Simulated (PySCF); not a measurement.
# [B2Si2NH10]− (SMILES [BH3-]BN([SiH3])[SiH3]): levels of theory compared

We compute a comparison of 6 runs (HF/3-21G, BLYP/6-31G*, PBE/6-31G*, r2SCAN/6-31G*, B3LYP/6-31G*, M06-2X/cc-pVDZ) of [B2Si2NH10]−. Input form: a Python script.

The results are computed with PySCF 2.14.0.

## Step 1: The molecule

[B2Si2NH10]− has 15 atoms, charge -1, and is taken as a singlet. As SMILES, `[BH3-]BN([SiH3])[SiH3]`. The coordinates come from a GFN2-xTB relaxation. This is one conformer, not always the lowest.

Bond lengths: B1–B2 1.670 Å, B2–N3 1.466 Å, N3–Si4 1.722 Å, N3–Si5 1.737 Å, B1–H6 1.248 Å, B1–H7 1.230 Å, B1–H8 1.230 Å, B2–H9 1.207 Å, Si4–H10 1.475 Å, Si4–H11 1.475 Å, Si4–H12 1.476 Å, Si5–H13 1.466 Å, Si5–H14 1.492 Å, Si5–H15 1.465 Å. Some angles: B1–B2–N3 122.3°, B2–N3–Si4 116.3°, B2–N3–Si5 120.0°, Si4–N3–Si5 123.7°, B1–B2–H9 126.3°, N3–B2–H9 111.5°, B2–B1–H6 111.5°, B2–B1–H7 112.5°, B2–B1–H8 111.7°, N3–Si4–H10 112.3°.

## Step 2: Energy and forces at HF/3-21G (run 1)

Contents of geometry.xyz:

```xyz
15
B2H10NSi2
B     -1.139280     1.511230     1.272500
B     -1.139950     0.205380     0.231470
N      0.098400    -0.370380    -0.302620
Si    -0.078600    -1.726040    -1.349010
Si     1.633520     0.313700     0.136290
H      0.022410     1.865610     1.561140
H     -1.718210     1.268750     2.330880
H     -1.698340     2.488150     0.776320
H     -2.112680    -0.378380    -0.181580
H     -0.843180    -1.397200    -2.567220
H      1.229200    -2.227320    -1.812700
H     -0.734900    -2.866630    -0.681530
H      1.997920     0.116020     1.542330
H      2.644620    -0.485860    -0.614310
H      1.839040     1.682980    -0.341960
```

Contents of job.py:

```python
from pyscf import gto, scf

mol = gto.Mole()
mol.atom = 'geometry.xyz'
mol.charge = -1
mol.basis = '3-21g'
mol.verbose = 3
mol.max_memory = 1860
mol.build()

calc0 = scf.RHF(mol)
calc0.conv_tol = 1e-10
calc0.kernel()
if not calc0.converged:
    calc0 = calc0.newton().run(calc0.mo_coeff, calc0.mo_occ)

e_final = calc0.e_tot
print('E = %.10f Eh' % e_final)
grad = calc0.nuc_grad_method().kernel()
dip = calc0.dip_moment()
pop, q = calc0.mulliken_pop()
```

Launch:

```
$ OMP_NUM_THREADS=1 python job.py
```

The program printed:

```text
converged SCF energy = -683.85793006085
E = -683.8579300609 Eh
--------------- RHF gradients ---------------
         x                y                z
0 B     0.0003893222    -0.0137059316    -0.0117860907
1 B    -0.0009368753    -0.0025489851    -0.0018196633
2 N    -0.0007696271     0.0026562826     0.0020689598
3 Si     0.0049757866     0.0083384931     0.0063934030
4 Si    -0.0018815498    -0.0034352183    -0.0025037052
5 H     0.0010070834     0.0001618736    -0.0000180080
6 H     0.0014422987     0.0021445355    -0.0012448943
7 H     0.0016832955    -0.0011170101     0.0027187917
8 H     0.0069402645     0.0027829911     0.0017061491
9 H     0.0046000868     0.0014517300     0.0072290879
10 H    -0.0071474892     0.0037784501     0.0033548816
11 H     0.0041486426     0.0074933466    -0.0006799651
12 H    -0.0046027912    -0.0024770539    -0.0078489350
13 H    -0.0059182745     0.0030315356     0.0029519136
14 H    -0.0039301732    -0.0085550391    -0.0005219251
----------------------------------------------

WARN: System has nonzero charge -1; the dipole moment is origin-dependent.
Location of origin: [0. 0. 0.]

Dipole moment(X, Y, Z, Debye):  3.81951, -4.83720, -4.08693
 ** Mulliken pop  **
pop of  0 B 1s            1.98923
pop of  0 B 2s            0.33610
pop of  0 B 3s            0.75930
pop of  0 B 2px           0.41406
pop of  0 B 2py           0.47345
pop of  0 B 2pz           0.45814
pop of  0 B 3px           0.31885
pop of  0 B 3py           0.31622
pop of  0 B 3pz           0.33665
pop of  1 B 1s            1.98898
pop of  1 B 2s            0.39964
pop of  1 B 3s            0.50772
pop of  1 B 2px           0.42432
pop of  1 B 2py           0.40492
pop of  1 B 2pz           0.28805
pop of  1 B 3px           0.08526
pop of  1 B 3py           0.20814
pop of  1 B 3pz           0.17276
pop of  2 N 1s            1.98783
pop of  2 N 2s            0.33669
pop of  2 N 3s            1.42251
pop of  2 N 2px           0.58792
pop of  2 N 2py           0.59145
pop of  2 N 2pz           0.61008
pop of  2 N 3px           0.89381
pop of  2 N 3py           0.93954
pop of  2 N 3pz           0.97733
pop of  3 Si 1s           1.99856
pop of  3 Si 2s           1.97415
pop of  3 Si 3s           0.66297
pop of  3 Si 4s           0.45084
pop of  3 Si 2px          1.95663
pop of  3 Si 2py          1.95580
pop of  3 Si 2pz          1.95645
pop of  3 Si 3px          0.51383
pop of  3 Si 3py          0.46557
pop of  3 Si 3pz          0.48791
pop of  3 Si 4px          0.17736
pop of  3 Si 4py          0.11871
pop of  3 Si 4pz          0.15062
pop of  4 Si 1s           1.99855
pop of  4 Si 2s           1.97397
pop of  4 Si 3s           0.66255
pop of  4 Si 4s           0.43795
pop of  4 Si 2px          1.95421
pop of  4 Si 2py          1.95681
pop of  4 Si 2pz          1.95727
pop of  4 Si 3px          0.41440
pop of  4 Si 3py          0.51511
pop of  4 Si 3pz          0.52412
pop of  4 Si 4px          0.09230
pop of  4 Si 4py          0.16094
pop of  4 Si 4pz          0.17863
pop of  5 H 1s            0.43957
pop of  5 H 2s            0.70878
pop of  6 H 1s            0.43395
pop of  6 H 2s            0.69113
pop of  7 H 1s            0.43343
pop of  7 H 2s            0.68810
pop of  8 H 1s            0.46784
pop of  8 H 2s            0.70026
pop of  9 H 1s            0.43839
pop of  9 H 2s            0.80785
pop of  10 H 1s           0.43896
pop of  10 H 2s           0.81528
pop of  11 H 1s           0.43839
pop of  11 H 2s           0.80759
pop of  12 H 1s           0.43972
pop of  12 H 2s           0.79890
pop of  13 H 1s           0.43793
pop of  13 H 2s           0.85302
pop of  14 H 1s           0.43982
pop of  14 H 2s           0.79590
 ** Mulliken atomic charges  **
charge of    0B =     -0.40200
charge of    1B =      0.52021
charge of    2N =     -1.34717
charge of    3Si =      1.13059
charge of    4Si =      1.17320
charge of    5H =     -0.14835
charge of    6H =     -0.12509
charge of    7H =     -0.12153
charge of    8H =     -0.16810
charge of    9H =     -0.24625
charge of   10H =     -0.25424
charge of   11H =     -0.24599
charge of   12H =     -0.23862
charge of   13H =     -0.29095
charge of   14H =     -0.23572
```

Wall time 4.5 s (1 thread of Intel Xeon at 2.70GHz, shared host); peak memory 0.14 GiB.

## Step 3: Energy and gradient at BLYP/6-31G(d) (spherical functions) (run 2)

Contents of job.py:

```python
from pyscf import gto, dft

molecule = gto.M(
    atom=[
    ('B', (-1.139280, 1.511230, 1.272500)),
    ('B', (-1.139950, 0.205380, 0.231470)),
    ('N', (0.098400, -0.370380, -0.302620)),
    ('Si', (-0.078600, -1.726040, -1.349010)),
    ('Si', (1.633520, 0.313700, 0.136290)),
    ('H', (0.022410, 1.865610, 1.561140)),
    ('H', (-1.718210, 1.268750, 2.330880)),
    ('H', (-1.698340, 2.488150, 0.776320)),
    ('H', (-2.112680, -0.378380, -0.181580)),
    ('H', (-0.843180, -1.397200, -2.567220)),
    ('H', (1.229200, -2.227320, -1.812700)),
    ('H', (-0.734900, -2.866630, -0.681530)),
    ('H', (1.997920, 0.116020, 1.542330)),
    ('H', (2.644620, -0.485860, -0.614310)),
    ('H', (1.839040, 1.682980, -0.341960)),
],
    basis='6-31g*',
    spin=0,
    charge=-1,
    verbose=3,
    max_memory=1860,
)

mf = dft.RKS(molecule)
mf.xc = 'blyp'
mf.grids.level = 5
mf.conv_tol = 1e-10
mf.kernel()
if not mf.converged:
    mf = mf.newton().run(mf.mo_coeff, mf.mo_occ)

etot = mf.e_tot
print(f'total energy: {etot:.8f} hartree')
grad = mf.nuc_grad_method().kernel()
dip = mf.dip_moment()
pop, q = mf.mulliken_pop()
```

Launch:

```
$ OMP_NUM_THREADS=1 python job.py
```

The program printed:

```text
converged SCF energy = -689.368064685368
total energy: -689.36806469 hartree
--------------- RKS gradients ---------------
         x                y                z
0 B    -0.0048229074    -0.0045659179    -0.0044366578
1 B    -0.0004068479    -0.0080529108    -0.0061871767
2 N    -0.0007707442     0.0018205795     0.0014701893
[... 11 lines of this table left out ...]
14 H    -0.0034100307    -0.0116660853     0.0008180396
----------------------------------------------

WARN: System has nonzero charge -1; the dipole moment is origin-dependent.
Location of origin: [0. 0. 0.]

Dipole moment(X, Y, Z, Debye):  3.35344, -3.96312, -3.36839
[... 75 lines left out ...]
pop of  4 Si 3dyz         0.02582
pop of  4 Si 3dz^2        0.04663
pop of  4 Si 3dxz         0.04882
pop of  4 Si 3dx2-y2      0.04715
pop of  5 H 1s            0.51939
pop of  5 H 2s            0.59592
pop of  6 H 1s            0.50958
pop of  6 H 2s            0.65343
pop of  7 H 1s            0.50905
pop of  7 H 2s            0.65089
pop of  8 H 1s            0.53642
pop of  8 H 2s            0.60351
pop of  9 H 1s            0.52695
pop of  9 H 2s            0.56087
pop of  10 H 1s           0.52828
pop of  10 H 2s           0.56624
pop of  11 H 1s           0.52695
pop of  11 H 2s           0.56063
pop of  12 H 1s           0.52719
pop of  12 H 2s           0.54914
pop of  13 H 1s           0.52782
pop of  13 H 2s           0.59412
pop of  14 H 1s           0.52729
pop of  14 H 2s           0.54582
 ** Mulliken atomic charges  **
charge of    0B =     -0.26176
charge of    1B =      0.30082
charge of    2N =     -0.53712
charge of    3Si =      0.30175
charge of    4Si =      0.31580
charge of    5H =     -0.11531
charge of    6H =     -0.16300
charge of    7H =     -0.15994
charge of    8H =     -0.13993
charge of    9H =     -0.08782
charge of   10H =     -0.09452
charge of   11H =     -0.08758
charge of   12H =     -0.07633
charge of   13H =     -0.12194
charge of   14H =     -0.07310
```

Run time: 66 s. Hardware: 1 thread of Intel Xeon at 2.70GHz, shared host; peak memory 1 GiB.

## Step 4: Energy and gradient at PBE/6-31G(d) (spherical functions) (run 3)

Contents of run.py:

```python
from pyscf import gto, dft

mol = gto.M(
    atom=[
    ('B', (-1.139280, 1.511230, 1.272500)),
    ('B', (-1.139950, 0.205380, 0.231470)),
    ('N', (0.098400, -0.370380, -0.302620)),
    ('Si', (-0.078600, -1.726040, -1.349010)),
    ('Si', (1.633520, 0.313700, 0.136290)),
    ('H', (0.022410, 1.865610, 1.561140)),
    ('H', (-1.718210, 1.268750, 2.330880)),
    ('H', (-1.698340, 2.488150, 0.776320)),
    ('H', (-2.112680, -0.378380, -0.181580)),
    ('H', (-0.843180, -1.397200, -2.567220)),
    ('H', (1.229200, -2.227320, -1.812700)),
    ('H', (-0.734900, -2.866630, -0.681530)),
    ('H', (1.997920, 0.116020, 1.542330)),
    ('H', (2.644620, -0.485860, -0.614310)),
    ('H', (1.839040, 1.682980, -0.341960)),
],
    verbose=3,
    spin=0,
    charge=-1,
    max_memory=1860,
    basis='6-31g*',
)

ks = dft.RKS(mol)
ks.xc = 'pbe'
ks.grids.level = 5
ks.conv_tol = 1e-10
ks.kernel()
if not ks.converged:
    ks = ks.newton().run(ks.mo_coeff, ks.mo_occ)

energy = ks.e_tot
print('Final energy', energy)
grad = ks.nuc_grad_method().kernel()
dip = ks.dip_moment()
pop, q = ks.mulliken_pop()
```

Launch:

```
$ OMP_NUM_THREADS=1 python run.py
```

The program printed:

```text
converged SCF energy = -688.979507480551
Final energy -688.9795074805506
--------------- RKS gradients ---------------
         x                y                z
0 B    -0.0055096560    -0.0026711410    -0.0028663273
1 B    -0.0037805202    -0.0085452450    -0.0063601783
2 N    -0.0003970816     0.0012982090     0.0010422829
[... 11 lines of this table left out ...]
14 H    -0.0034593393    -0.0131899597     0.0013814646
----------------------------------------------

WARN: System has nonzero charge -1; the dipole moment is origin-dependent.
Location of origin: [0. 0. 0.]

Dipole moment(X, Y, Z, Debye):  3.32270, -3.90931, -3.32583
[... 75 lines left out ...]
pop of  4 Si 3dyz         0.02527
pop of  4 Si 3dz^2        0.04515
pop of  4 Si 3dxz         0.04876
pop of  4 Si 3dx2-y2      0.04606
pop of  5 H 1s            0.50118
pop of  5 H 2s            0.58270
pop of  6 H 1s            0.49470
pop of  6 H 2s            0.62750
pop of  7 H 1s            0.49410
pop of  7 H 2s            0.62494
pop of  8 H 1s            0.52295
pop of  8 H 2s            0.58867
pop of  9 H 1s            0.51237
pop of  9 H 2s            0.56086
pop of  10 H 1s           0.51301
pop of  10 H 2s           0.56851
pop of  11 H 1s           0.51238
pop of  11 H 2s           0.56060
pop of  12 H 1s           0.51274
pop of  12 H 2s           0.54730
pop of  13 H 1s           0.51185
pop of  13 H 2s           0.59713
pop of  14 H 1s           0.51283
pop of  14 H 2s           0.54394
 ** Mulliken atomic charges  **
charge of    0B =     -0.37751
charge of    1B =      0.27890
charge of    2N =     -0.55863
charge of    3Si =      0.26915
charge of    4Si =      0.27834
charge of    5H =     -0.08389
charge of    6H =     -0.12220
charge of    7H =     -0.11904
charge of    8H =     -0.11162
charge of    9H =     -0.07323
charge of   10H =     -0.08152
charge of   11H =     -0.07297
charge of   12H =     -0.06004
charge of   13H =     -0.10898
charge of   14H =     -0.05677
```

Wall time 69 s (1 thread of Intel Xeon at 2.70GHz, shared host); peak memory 1 GiB.

Runs 4 to 5 aren't shown in full; the table further down has their settings and results.

## Step 5: Energy and forces at M06-2X/cc-pVDZ (run 6)

run.py, as its differences from that of step 4:

```diff
@@ -1,4 +1,5 @@
+import pyscf.grad
 from pyscf import gto, dft
 
-mol = gto.M(
+system = gto.M(
     atom=[
@@ -20,11 +21,11 @@
 ],
-    verbose=3,
+    charge=-1,
+    basis='cc-pvdz',
     spin=0,
-    charge=-1,
+    verbose=4,
     max_memory=1860,
-    basis='6-31g*',
 )
 
-ks = dft.RKS(mol)
-ks.xc = 'pbe'
+ks = dft.RKS(system)
+ks.xc = 'm06-2x'
 ks.grids.level = 5
@@ -35,6 +36,5 @@
 
-energy = ks.e_tot
-print('Final energy', energy)
-grad = ks.nuc_grad_method().kernel()
-dip = ks.dip_moment()
-pop, q = ks.mulliken_pop()
+e_tot = ks.e_tot
+print('E(%s) = %.9f' % ('M06-2X', e_tot))
+grad = ks.Gradients().kernel()
+ks.analyze()
```

Launch:

```
$ OMP_NUM_THREADS=1 python run.py
```

The program printed:

```text
PySCF version 2.14.0

[... 100 lines left out ...]
Nuclear Repulsion Energy =             267.508465379167149
[... 13 lines left out ...]
MO #8   energy= -3.74252449629877  occ= 2
[... 11 lines left out ...]
MO #20  energy= -0.305374887606912 occ= 2
[... 11 lines left out ...]
MO #32  energy= 0.236578170611092  occ= 0
[... 11 lines left out ...]
MO #44  energy= 0.434043674581838  occ= 0
[... 11 lines left out ...]
MO #56  energy= 0.602828869872487  occ= 0
[... 11 lines left out ...]
MO #68  energy= 0.832308080694909  occ= 0
[... 11 lines left out ...]
MO #80  energy= 1.1546096719317    occ= 0
[... 11 lines left out ...]
MO #92  energy= 1.55918664393422   occ= 0
[... 11 lines left out ...]
MO #104 energy= 1.843159303824     occ= 0
[... 11 lines left out ...]
MO #116 energy= 2.17271986909332   occ= 0
[... 11 lines left out ...]
MO #128 energy= 2.70839078453693   occ= 0
[... 111 lines left out ...]
pop of  11 H 2s           0.00336
pop of  11 H 2px          0.00102
pop of  11 H 2py          0.00218
pop of  11 H 2pz          0.00124
pop of  12 H 1s           1.11744
pop of  12 H 2s           0.00362
pop of  12 H 2px          0.00017
pop of  12 H 2py          0.00016
pop of  12 H 2pz          0.00439
pop of  13 H 1s           1.15871
pop of  13 H 2s           0.00247
pop of  13 H 2px          0.00163
pop of  13 H 2py          0.00105
pop of  13 H 2pz          0.00092
pop of  14 H 1s           1.11515
pop of  14 H 2s           0.00367
pop of  14 H 2px          0.00010
pop of  14 H 2py          0.00413
pop of  14 H 2pz          0.00050
 ** Mulliken atomic charges  **
charge of    0B =     -0.63051
charge of    1B =      0.05882
charge of    2N =     -0.66247
charge of    3Si =      0.64039
charge of    4Si =      0.65344
charge of    5H =     -0.07491
charge of    6H =     -0.04287
charge of    7H =     -0.04042
charge of    8H =     -0.06770
charge of    9H =     -0.13995
charge of   10H =     -0.13974
charge of   11H =     -0.13997
charge of   12H =     -0.12578
charge of   13H =     -0.16477
charge of   14H =     -0.12355

WARN: System has nonzero charge -1; the dipole moment is origin-dependent.
Location of origin: [0. 0. 0.]

Dipole moment(X, Y, Z, Debye):  3.49056, -4.34959, -3.68083
```

It took 2.3 min on 1 thread of Intel Xeon at 2.70GHz, shared host; peak memory 1.4 GiB.

## Step 6: All runs side by side

```csv
run,level,integration grid,Cartesian functions,energy (Eh),HOMO energy (eV),LUMO energy (eV),HOMO–LUMO gap (eV),wall time
1,HF/3-21G,–,no,-683.857930,-4.62,7.99,12.61,4.5 s
2,BLYP/6-31G* (spherical functions),5,no,-689.368065,-0.07,3.74,3.81,66 s
3,PBE/6-31G* (spherical functions),5,no,-688.979507,-0.25,3.54,3.80,69 s
4,r2SCAN/6-31G* (spherical functions),5,no,-689.338694,-0.56,3.93,4.49,88 s
5,B3LYP/6-31G* (Cartesian functions),5,yes,-689.527576,-1.28,4.17,5.45,62 s
6,M06-2X/cc-pVDZ,5,no,-689.404428,-2.96,5.10,8.06,2.3 min
```

## Step 7: Outcome

| quantity | value |
| --- | --- |
| run 6: total energy | -689.40443 Eh |
| run 6: HOMO energy | -2.96 eV |
| run 6: LUMO energy | 5.10 eV |
| run 6: HOMO–LUMO gap (to an unbound level, set by the basis) | 8.06 eV |
| run 6: largest force on an atom | 0.602 eV/Å |

In words: The HOMO–LUMO gap runs from 3.80 eV (PBE/6-31G*) to 12.61 eV (HF/3-21G). The two ends differ in method and basis. The empty levels of an anion lie above zero and hang on the basis. Totals of different functionals can't be ranked against each other. All runs together took 7.1 min, the longest 2.3 min.
